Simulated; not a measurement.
**64-atom supercell of rocksalt PbSe**

Wanted: energy, pressure and frontier levels of the defect-free cell (PBEsol, HSE06 and r²SCAN).

Program: an electronic-structure code, PAW, plane waves. These are calculated values, not measurements.

### 1 The starting cell

64 atoms (32 Se, 32 Pb); a = 12.200 Å, b = 12.200 Å, c = 12.200 Å, α = 90.00°, β = 90.00°, γ = 90.00°.

Plan of the steps: (2) PBEsol cell relaxation at the single k point (¼, ¼, ¼), on 1 × NVIDIA H100 80GB HBM3 with 11 threads of AMD EPYC 7R13; (3) HSE06 single point at the Γ point alone, on 1 × NVIDIA H100 80GB HBM3 with 11 threads of AMD EPYC 7R13; (4) r²SCAN single point at the Γ point alone, on 1 × NVIDIA H100 80GB HBM3 with 11 threads of AMD EPYC 7R13.

### 2 Relaxing cell and atoms with PBEsol

Input file in.yaml:

```yaml
crystal:
  lattice:
    - [12.200000, 0.000000, 0.000000]
    - [0.000000, 12.200000, 0.000000]
    - [0.000000, 0.000000, 12.200000]
  atoms:
    - { symbol: Se, position: [0.250000, 0.000000, 0.000000] }
    - { symbol: Se, position: [0.250000, 0.000000, 0.500000] }
    - { symbol: Se, position: [0.250000, 0.500000, 0.000000] }
    - { symbol: Se, position: [0.250000, 0.500000, 0.500000] }
    - { symbol: Se, position: [0.750000, 0.000000, 0.000000] }
    - { symbol: Se, position: [0.750000, 0.000000, 0.500000] }
    - { symbol: Se, position: [0.750000, 0.500000, 0.000000] }
    - { symbol: Se, position: [0.750000, 0.500000, 0.500000] }
    - { symbol: Se, position: [0.000000, 0.250000, 0.000000] }
    - { symbol: Se, position: [0.000000, 0.250000, 0.500000] }
    - { symbol: Se, position: [0.000000, 0.750000, 0.000000] }
    - { symbol: Se, position: [0.000000, 0.750000, 0.500000] }
    - { symbol: Se, position: [0.500000, 0.250000, 0.000000] }
    - { symbol: Se, position: [0.500000, 0.250000, 0.500000] }
    - { symbol: Se, position: [0.500000, 0.750000, 0.000000] }
    - { symbol: Se, position: [0.500000, 0.750000, 0.500000] }
    - { symbol: Se, position: [0.000000, 0.000000, 0.250000] }
    - { symbol: Se, position: [0.000000, 0.000000, 0.750000] }
    - { symbol: Se, position: [0.000000, 0.500000, 0.250000] }
    - { symbol: Se, position: [0.000000, 0.500000, 0.750000] }
    - { symbol: Se, position: [0.500000, 0.000000, 0.250000] }
    - { symbol: Se, position: [0.500000, 0.000000, 0.750000] }
    - { symbol: Se, position: [0.500000, 0.500000, 0.250000] }
    - { symbol: Se, position: [0.500000, 0.500000, 0.750000] }
    - { symbol: Se, position: [0.250000, 0.250000, 0.250000] }
    - { symbol: Se, position: [0.250000, 0.250000, 0.750000] }
    - { symbol: Se, position: [0.250000, 0.750000, 0.250000] }
    - { symbol: Se, position: [0.250000, 0.750000, 0.750000] }
    - { symbol: Se, position: [0.750000, 0.250000, 0.250000] }
    - { symbol: Se, position: [0.750000, 0.250000, 0.750000] }
    - { symbol: Se, position: [0.750000, 0.750000, 0.250000] }
    - { symbol: Se, position: [0.750000, 0.750000, 0.750000] }
    - { symbol: Pb, position: [0.000000, 0.000000, 0.000000] }
    - { symbol: Pb, position: [0.000000, 0.000000, 0.500000] }
    - { symbol: Pb, position: [0.000000, 0.500000, 0.000000] }
    - { symbol: Pb, position: [0.000000, 0.500000, 0.500000] }
    - { symbol: Pb, position: [0.500000, 0.000000, 0.000000] }
    - { symbol: Pb, position: [0.500000, 0.000000, 0.500000] }
    - { symbol: Pb, position: [0.500000, 0.500000, 0.000000] }
    - { symbol: Pb, position: [0.500000, 0.500000, 0.500000] }
    - { symbol: Pb, position: [0.250000, 0.250000, 0.000000] }
    - { symbol: Pb, position: [0.250000, 0.250000, 0.500000] }
    - { symbol: Pb, position: [0.250000, 0.750000, 0.000000] }
    - { symbol: Pb, position: [0.250000, 0.750000, 0.500000] }
    - { symbol: Pb, position: [0.750000, 0.250000, 0.000000] }
    - { symbol: Pb, position: [0.750000, 0.250000, 0.500000] }
    - { symbol: Pb, position: [0.750000, 0.750000, 0.000000] }
    - { symbol: Pb, position: [0.750000, 0.750000, 0.500000] }
    - { symbol: Pb, position: [0.250000, 0.000000, 0.250000] }
    - { symbol: Pb, position: [0.250000, 0.000000, 0.750000] }
    - { symbol: Pb, position: [0.250000, 0.500000, 0.250000] }
    - { symbol: Pb, position: [0.250000, 0.500000, 0.750000] }
    - { symbol: Pb, position: [0.750000, 0.000000, 0.250000] }
    - { symbol: Pb, position: [0.750000, 0.000000, 0.750000] }
    - { symbol: Pb, position: [0.750000, 0.500000, 0.250000] }
    - { symbol: Pb, position: [0.750000, 0.500000, 0.750000] }
    - { symbol: Pb, position: [0.000000, 0.250000, 0.250000] }
    - { symbol: Pb, position: [0.000000, 0.250000, 0.750000] }
    - { symbol: Pb, position: [0.000000, 0.750000, 0.250000] }
    - { symbol: Pb, position: [0.000000, 0.750000, 0.750000] }
    - { symbol: Pb, position: [0.500000, 0.250000, 0.250000] }
    - { symbol: Pb, position: [0.500000, 0.250000, 0.750000] }
    - { symbol: Pb, position: [0.500000, 0.750000, 0.250000] }
    - { symbol: Pb, position: [0.500000, 0.750000, 0.750000] }
  symmetry: { detect: false }
kpoints:
  mp_grid: { grid: [1, 1, 1], shift: [0.25, 0.25, 0.25] }
hamiltonian:
  xc: pbesol
scf:
  occupations: { method: fermi_dirac, width: 0.01 }
relax:
  f_tol: 0.03
  max_steps: 80
  escape_saddle: false
  adjacent_minimum: "off"
  cell: { fix: [shape] }
output:
  forces: true
  eigenvalues: true
  populations: true
```

On the command line:

```
$ dft run in.yaml --threads 11 --pin off --max-ram 112100MiB --runs-dir r --events-out ev --progress --plain --backend cuda --devices 0, --max-vram 75GiB
```

Output:

```text
Pseudopotentials: kind: paw
Functional definition: PBEsol
  exchange = pbesol_x
  correlation = pbesol_c
Crystal: 64 atoms, lattice volume = 1815.848 Å³
Basis set: ecut = 420 eV, 35513 PW (Γ), exchange–correlation on 180×180×180 points (8 copies of the dense FFT grid, shifted against one another)
Bands: 576, of which v1, the nominal top of the filled ones, is band 480 counted from 1 (479 counted from 0)
Symmetry: 1 space group operations
k-points: 1
Non-local potential: Se, projectors of the file, l = 0: 2, l = 1: 2, l = 2: 3, l = 3: 1
Non-local potential: Pb, projectors of the file, l = 0: 2, l = 1: 2, l = 2: 2, l = 3: 2
PAW form: soft (Blöchl's): semilocal exchange-correlation on the pseudo side does not see the compensation charge
PAW frozen core: Se, regenerated for the run's functional, and the local potential with it (the file was generated under x = pbe(κ = 0.804, μ = 0.2195149727645171), c = pbe(β = 0.06672455060314922))
PAW frozen core: Pb, regenerated for the run's functional, and the local potential with it (the file was generated under x = pbe(κ = 0.804, μ = 0.2195149727645171), c = pbe(β = 0.06672455060314922))
PAW one-centre angular grid: Se, 590 points (default); XC on 64 Gauss nodes
PAW one-centre angular grid: Pb, 590 points (default); XC on 64 Gauss nodes
Initial density: superposition of atomic densities (neutral atoms: chi_scale 0, normalization atom), corrected by the library's trained network
Initial wavefunctions: pseudopotential atomic-orbital guess
Functional: x = pbesol(κ = 0.804, μ = 0.12345679012345678), c = pbesol(β = 0.046)
SCF iter   1: F=—  HF=-549767.571316 eV  |F-HF|=—  |Δ(HF+E_count)|=         —  Δρ=2.54e-3  dr2=2.20e-1  ethr=1.77e-3  ⟨swp⟩=6.0  Hψ=2103  notcnv=0  defer=9
preconditioner: auto → Resta (q_TF=auto, 2.453 Å⁻¹)  ε∞=3.3  [insulator: Δε(μ)=1.347 eV  Ē_g=14.452 eV  σ=0.010 eV  W_gap=1.00  n_scr=460 (ndim 8)  ℏωp=22.0 eV  f_vac=0.019  D(μ)=0.00/eV (n_scr^D=0)  ε∞_Penn≈3.3]
SCF iter   2: F=—  HF=-549767.462732 eV  |F-HF|=—  |Δ(HF+E_count)|=   1.09e-1  Δρ=1.09e-3  dr2=2.84e-2  ethr=2.29e-5  ⟨swp⟩=2.0  Hψ=830  notcnv=0  defer=89
SCF iter   3: F=—  HF=-549767.459414 eV  |F-HF|=—  |Δ(HF+E_count)|=   3.32e-3  Δρ=3.64e-4  dr2=2.93e-3  ethr=2.96e-6  ⟨swp⟩=3.0  Hψ=814  notcnv=0  defer=89
SCF iter   4: F=—  HF=-549767.462318 eV  |F-HF|=—  |Δ(HF+E_count)|=   2.90e-3  Δρ=1.38e-4  dr2=3.29e-4  ethr=3.06e-7  ⟨swp⟩=3.0  Hψ=967  notcnv=0  defer=89
SCF iter   5: F=—  HF=-549767.456239 eV  |F-HF|=—  |Δ(HF+E_count)|=   6.08e-3  Δρ=2.34e-5  dr2=1.19e-5  ethr=3.42e-8  ⟨swp⟩=2.0  Hψ=967  notcnv=0  defer=89
SCF iter   6: F=—  HF=-549767.459258 eV  |F-HF|=—  |Δ(HF+E_count)|=   3.02e-3  Δρ=1.09e-5  dr2=2.11e-6  ethr=1.23e-9  ⟨swp⟩=2.0  Hψ=967  notcnv=0  defer=89
SCF iter   7: F=—  HF=-549767.459260 eV  |F-HF|=—  |Δ(HF+E_count)|=   2.03e-6  Δρ=2.03e-6  dr2=1.42e-7  ethr=2.20e-10  ⟨swp⟩=2.0  Hψ=967  notcnv=0  defer=89
SCF iter   8: F=-549767.459260 eV  HF=-549767.459260 eV  |F-HF|=7.75e-8  |Δ(HF+E_count)|=   4.14e-8  Δρ=1.08e-6  dr2=7.48e-8  ethr=1.04e-11  ⟨swp⟩=11.0  Hψ=3276  notcnv=0
SCF 1 converged in 8 iterations: F = -549767.459260 eV  dr2 = 7.48e-8
relax step   1: F+E_penalty+E_count = -549767.45926033 eV  Δ(F+E_penalty+E_count) = +0.000e0 eV  max|allowed force component| = 2.574e-5 eV/Å  Δτ_max = 0.0000 Å  P = -0.017 GPa  Ω = 1815.848 Å³  fix = [alpha, beta, gamma, b/a, c/a]  reactions: b/a -0.000, c/a +0.000 GPa; alpha +0.021, beta +0.021, gamma +0.021 GPa/rad  (8 SCF iters, dr2 threshold 1.00e-7 eV, accepted)
Initial density: handed on by an earlier stage of this run
Initial wavefunctions: pseudopotential atomic-orbital guess (no wavefunctions were taken with the density)
iter 1 solved again at ethr=5.51e-8 eV; its pass at ethr=3.10e-3 eV (dr2=5.29e-4 eV) is discarded
SCF iter   1: F=—  HF=-549767.456348 eV  |F-HF|=—  |Δ(HF+E_count)|=         —  Δρ=1.12e-6  dr2=7.44e-8  ethr=5.51e-8  ⟨swp⟩=5.0  Hψ=3982  notcnv=0
eigensolver tolerance schedule: the retry pair's looser diagonalisation over-reported the residual by 7118.26 of it (diagonalisation noise at 0.14 of the residual, at the tolerance the schedule requests for it); recorded, not acted on — ethr = c·dr2/N_el stays at c = 1.0e-1
[... from here the SCF cycle lines were not kept, up to the last twenty ...]
preconditioner: auto → Resta (q_TF=auto, 2.453 Å⁻¹)  ε∞=3.3  [insulator: Δε(μ)=1.384 eV  Ē_g=14.463 eV  σ=0.010 eV  W_gap=1.00  n_scr=460 (ndim 8)  ℏωp=22.0 eV  f_vac=0.017  D(μ)=0.00/eV (n_scr^D=0)  ε∞_Penn≈3.3]
SCF iter   2: F=—  HF=-549767.459260 eV  |F-HF|=—  |Δ(HF+E_count)|=   2.91e-3  Δρ=5.19e-7  dr2=5.93e-9  ethr=7.75e-12  ⟨swp⟩=3.0  Hψ=1152  notcnv=0
SCF iter   3: F=—  HF=-549767.459260 eV  |F-HF|=—  |Δ(HF+E_count)|=   3.03e-9  Δρ=3.28e-7  dr2=1.84e-9  ethr=1.00e-12  ⟨swp⟩=9.0  Hψ=2601  notcnv=0
SCF iter   4: F=-549767.459260 eV  HF=-549767.459260 eV  |F-HF|=2.33e-10  |Δ(HF+E_count)|=  6.98e-10  Δρ=1.07e-7  dr2=1.65e-10  ethr=1.00e-12  ⟨swp⟩=4.0  Hψ=1624  notcnv=0
SCF 2 converged in 4 iterations: F = -549767.459260 eV  dr2 = 1.65e-10
relax step   2: F+E_penalty+E_count = -549767.45926041 eV  Δ(F+E_penalty+E_count) = -8.056e-8 eV  max|allowed force component| = 6.911e-7 eV/Å  Δτ_max = 0.0000 Å  P = -0.017 GPa  Ω = 1815.848 Å³  fix = [alpha, beta, gamma, b/a, c/a]  reactions: b/a -0.000, c/a +0.000 GPa; alpha +0.021, beta +0.021, gamma +0.021 GPa/rad  stress off target by 1.68e-2 GPa on what of the cell is left free  SCF on the [...]
SCF converged after 4 iterations
Free energy (F): -549767.459260 eV
Harris-Foulkes:  -549767.459260 eV  (|F-HF|=2.33e-10)
Internal energy: -549767.459260 eV  (E = F + TS)
E sigma→0 (E₀):  -549767.459260 eV
Fermi energy:    9.279882 eV
--- Per-component energies (eV) ---
  E_band       = -13626.799124
  E_kinetic    = 12999.808555
  E_local      = -112464.135158  (includes V_loc(G=0)·N_el)
  E_nonlocal   = -7703.001909
  E_hartree    = 52299.488106
  E_xc         = -10334.951576
  E_vxc        = -7407.134021  (∫ρ·V_xc dr)
  E_paw        = -387887.753607  (= ΣΔE_a)
  E_vpaw       = -3651.291643  (= ΣTr[D̂ρ^β])
  E_aug_tail   = -0.018291  (compensation charges beyond the density's cutoff)
  E_ewald      = -96711.153526
  E_core_change = 34.258145  (= ΣΔE_core)
  E_smearing   = -0.000000  (= −TS)
  E_closure    = 0.000000  (closes the sum)
  Σ components = -549767.459260   (vs F -549767.459260, Δ=0.00e0)
--- Forces (eV/Å), atoms counted from 1 ---
  atom   1  Se    -0.00000000     0.00000009     0.00000029
  atom   2  Se    -0.00000003     0.00000016    -0.00000029
  atom   3  Se    -0.00000000    -0.00000011     0.00000023
  atom   4  Se    -0.00000002    -0.00000019    -0.00000024
  atom   5  Se     0.00000004     0.00000013     0.00000024
  atom   6  Se     0.00000005     0.00000021    -0.00000026
  atom   7  Se     0.00000002    -0.00000014     0.00000021
  atom   8  Se     0.00000003    -0.00000023    -0.00000025
  atom   9  Se    -0.00000010    -0.00000013     0.00000020
  atom  10  Se    -0.00000007    -0.00000007    -0.00000021
  atom  11  Se    -0.00000007     0.00000016     0.00000026
  atom  12  Se    -0.00000003     0.00000009    -0.00000028
  atom  13  Se     0.00000009    -0.00000012     0.00000028
  atom  14  Se     0.00000005    -0.00000004    -0.00000030
  atom  15  Se     0.00000007     0.00000014     0.00000032
  atom  16  Se     0.00000000     0.00000007    -0.00000034
  atom  17  Se    -0.00000007     0.00000012     0.00000008
  atom  18  Se    -0.00000010     0.00000018    -0.00000006
  atom  19  Se    -0.00000009    -0.00000012     0.00000014
  atom  20  Se    -0.00000010    -0.00000021    -0.00000014
  atom  21  Se     0.00000003     0.00000016     0.00000006
  atom  22  Se     0.00000010     0.00000019    -0.00000004
  atom  23  Se     0.00000007    -0.00000018     0.00000011
  atom  24  Se     0.00000007    -0.00000021    -0.00000011
  atom  25  Se     0.00000006    -0.00000012     0.00000017
  atom  26  Se    -0.00000004    -0.00000008    -0.00000017
  atom  27  Se     0.00000000     0.00000014     0.00000011
  atom  28  Se    -0.00000005     0.00000008    -0.00000010
  atom  29  Se    -0.00000003    -0.00000008     0.00000012
  atom  30  Se     0.00000005    -0.00000008    -0.00000011
  atom  31  Se     0.00000000     0.00000012     0.00000005
  atom  32  Se     0.00000007     0.00000009    -0.00000004
  atom  33  Pb     0.00000036    -0.00000031    -0.00000043
  atom  34  Pb     0.00000006    -0.00000038     0.00000040
  atom  35  Pb     0.00000025     0.00000030    -0.00000033
  atom  36  Pb     0.00000027     0.00000041     0.00000036
  atom  37  Pb    -0.00000041    -0.00000025    -0.00000061
  atom  38  Pb    -0.00000009    -0.00000061     0.00000058
  atom  39  Pb    -0.00000023     0.00000024    -0.00000040
  atom  40  Pb    -0.00000025     0.00000062     0.00000044
  atom  41  Pb     0.00000009     0.00000019    -0.00000037
  atom  42  Pb    -0.00000006     0.00000025     0.00000036
  atom  43  Pb     0.00000001    -0.00000024    -0.00000069
  atom  44  Pb     0.00000016    -0.00000022     0.00000068
  atom  45  Pb    -0.00000012     0.00000030    -0.00000047
  atom  46  Pb     0.00000007     0.00000006     0.00000048
  atom  47  Pb    -0.00000004    -0.00000036    -0.00000049
  atom  48  Pb    -0.00000016    -0.00000005     0.00000049
  atom  49  Pb    -0.00000011    -0.00000014    -0.00000028
  atom  50  Pb     0.00000007    -0.00000044     0.00000025
  atom  51  Pb    -0.00000010     0.00000013    -0.00000021
  atom  52  Pb    -0.00000000     0.00000047     0.00000023
  atom  53  Pb     0.00000008    -0.00000030     0.00000001
  atom  54  Pb    -0.00000012    -0.00000034    -0.00000003
  atom  55  Pb     0.00000012     0.00000028    -0.00000025
  atom  56  Pb     0.00000004     0.00000033     0.00000028
  atom  57  Pb    -0.00000005     0.00000027    -0.00000023
  atom  58  Pb    -0.00000014     0.00000020     0.00000021
  atom  59  Pb    -0.00000021    -0.00000030    -0.00000019
  atom  60  Pb    -0.00000001    -0.00000020     0.00000016
  atom  61  Pb     0.00000003     0.00000024    -0.00000038
  atom  62  Pb     0.00000015     0.00000010     0.00000041
  atom  63  Pb     0.00000020    -0.00000027    -0.00000004
  atom  64  Pb     0.00000001    -0.00000009     0.00000003
  max |Σ_I F_I| component: 1.33e-7 eV/Å
--- Stress (GPa, compression-positive) ---
       -0.016827      -0.020639      -0.020639
       -0.020639      -0.016827      -0.020639
       -0.020639      -0.020639      -0.016827
  P = ⅓ Tr σ = -0.0168 GPa (-0.168 kbar)
--- Band table (eV) ---
  k-point 0: bands = [... 468 lower levels ..., "7.9845", "7.9845", "8.0152", "8.0152", "8.0152", "8.2231", "8.2231", "8.2231", "8.5192", "8.5825", "8.5825", "8.5825", "9.9663", "10.1635", "10.1635", "10.1635", "10.2617", "10.2617", "10.2617", "10.6805", "10.6805", "10.6805", "10.6805", "10.6805", ... 84 higher levels ...]
--- Relaxed structure (1 steps of the walk, 1 accepted, 1 SCFs on fresh bases) ---
  F+E_penalty+E_count = -549767.45926041 eV   max|allowed force component| = 6.911e-7 eV/Å   (the final SCF, on the basis selected at the relaxed cell)
  cell:  # Å, volume = 1815.8480 Å³
    - [12.2, 0.0, 0.0]
    - [0.0, 12.2, 0.0]
    - [0.0, 0.0, 12.2]
  atoms:
    - { symbol: Se, position: [0.25, 0.0, 0.0] }
    - { symbol: Se, position: [0.25, 0.0, 0.5] }
[... 62 atoms left out; the next input holds them all, rounded ...]
--- Löwdin populations: 64 sites ---
  site symbol       q [e]
     0     Se     16.3526
     1     Se     16.3526
     2     Se     16.3526
     3     Se     16.3526
     4     Se     16.3526
     5     Se     16.3526
     6     Se     16.3526
     7     Se     16.3526
     8     Se     16.3526
     9     Se     16.3526
    10     Se     16.3526
    11     Se     16.3526
    12     Se     16.3526
    13     Se     16.3526
    14     Se     16.3526
    15     Se     16.3526
    16     Se     16.3526
    17     Se     16.3526
    18     Se     16.3526
    19     Se     16.3526
    20     Se     16.3526
    21     Se     16.3526
    22     Se     16.3526
    23     Se     16.3526
    24     Se     16.3526
    25     Se     16.3526
    26     Se     16.3526
    27     Se     16.3526
    28     Se     16.3526
    29     Se     16.3526
    30     Se     16.3526
    31     Se     16.3526
    32     Pb     13.5916
    33     Pb     13.5916
    34     Pb     13.5916
    35     Pb     13.5916
    36     Pb     13.5916
    37     Pb     13.5916
    38     Pb     13.5916
    39     Pb     13.5916
    40     Pb     13.5916
    41     Pb     13.5916
    42     Pb     13.5916
    43     Pb     13.5916
    44     Pb     13.5916
    45     Pb     13.5916
    46     Pb     13.5916
    47     Pb     13.5916
    48     Pb     13.5916
    49     Pb     13.5916
    50     Pb     13.5916
    51     Pb     13.5916
    52     Pb     13.5916
    53     Pb     13.5916
    54     Pb     13.5916
    55     Pb     13.5916
    56     Pb     13.5916
    57     Pb     13.5916
    58     Pb     13.5916
    59     Pb     13.5916
    60     Pb     13.5916
    61     Pb     13.5916
    62     Pb     13.5916
    63     Pb     13.5916
  spilling = 0.001859 (of n_electrons = 960.000000)
```

Wall time 3.7 s (1 × NVIDIA H100 80GB HBM3 with 11 threads of AMD EPYC 7R13, shared host); peak host memory 1.8 GiB.

Recorded steps of the relaxation (solves on a freshly chosen basis count as rows, and their energies jump a little):

```csv
accepted step,energy change (eV),largest force component (eV/Å),SCF cycles,pressure (GPa)
1,0.000,0.000,8,-0.02
2,0.000,0.000,4,-0.02
```

|  | before | after | change |
| --- | --- | --- | --- |
| a (Å) | 12.200 | 12.200 | +0.00 % |
| b (Å) | 12.200 | 12.200 | +0.00 % |
| c (Å) | 12.200 | 12.200 | +0.00 % |
| volume (Å³/atom) | 28.373 | 28.373 | +0.00 % |

Bonds in the relaxed cell, counted within a distance cut:

```csv
pair,count,mean (Å),spread (Å),least,most
Pb–Se,192,3.050,0.000,3.050,3.050
```

Top filled level 8.583 eV, lowest empty level 9.966 eV: 1.38 eV apart at the single k point (¼, ¼, ¼).

(Part 1 of 3 ends here.)
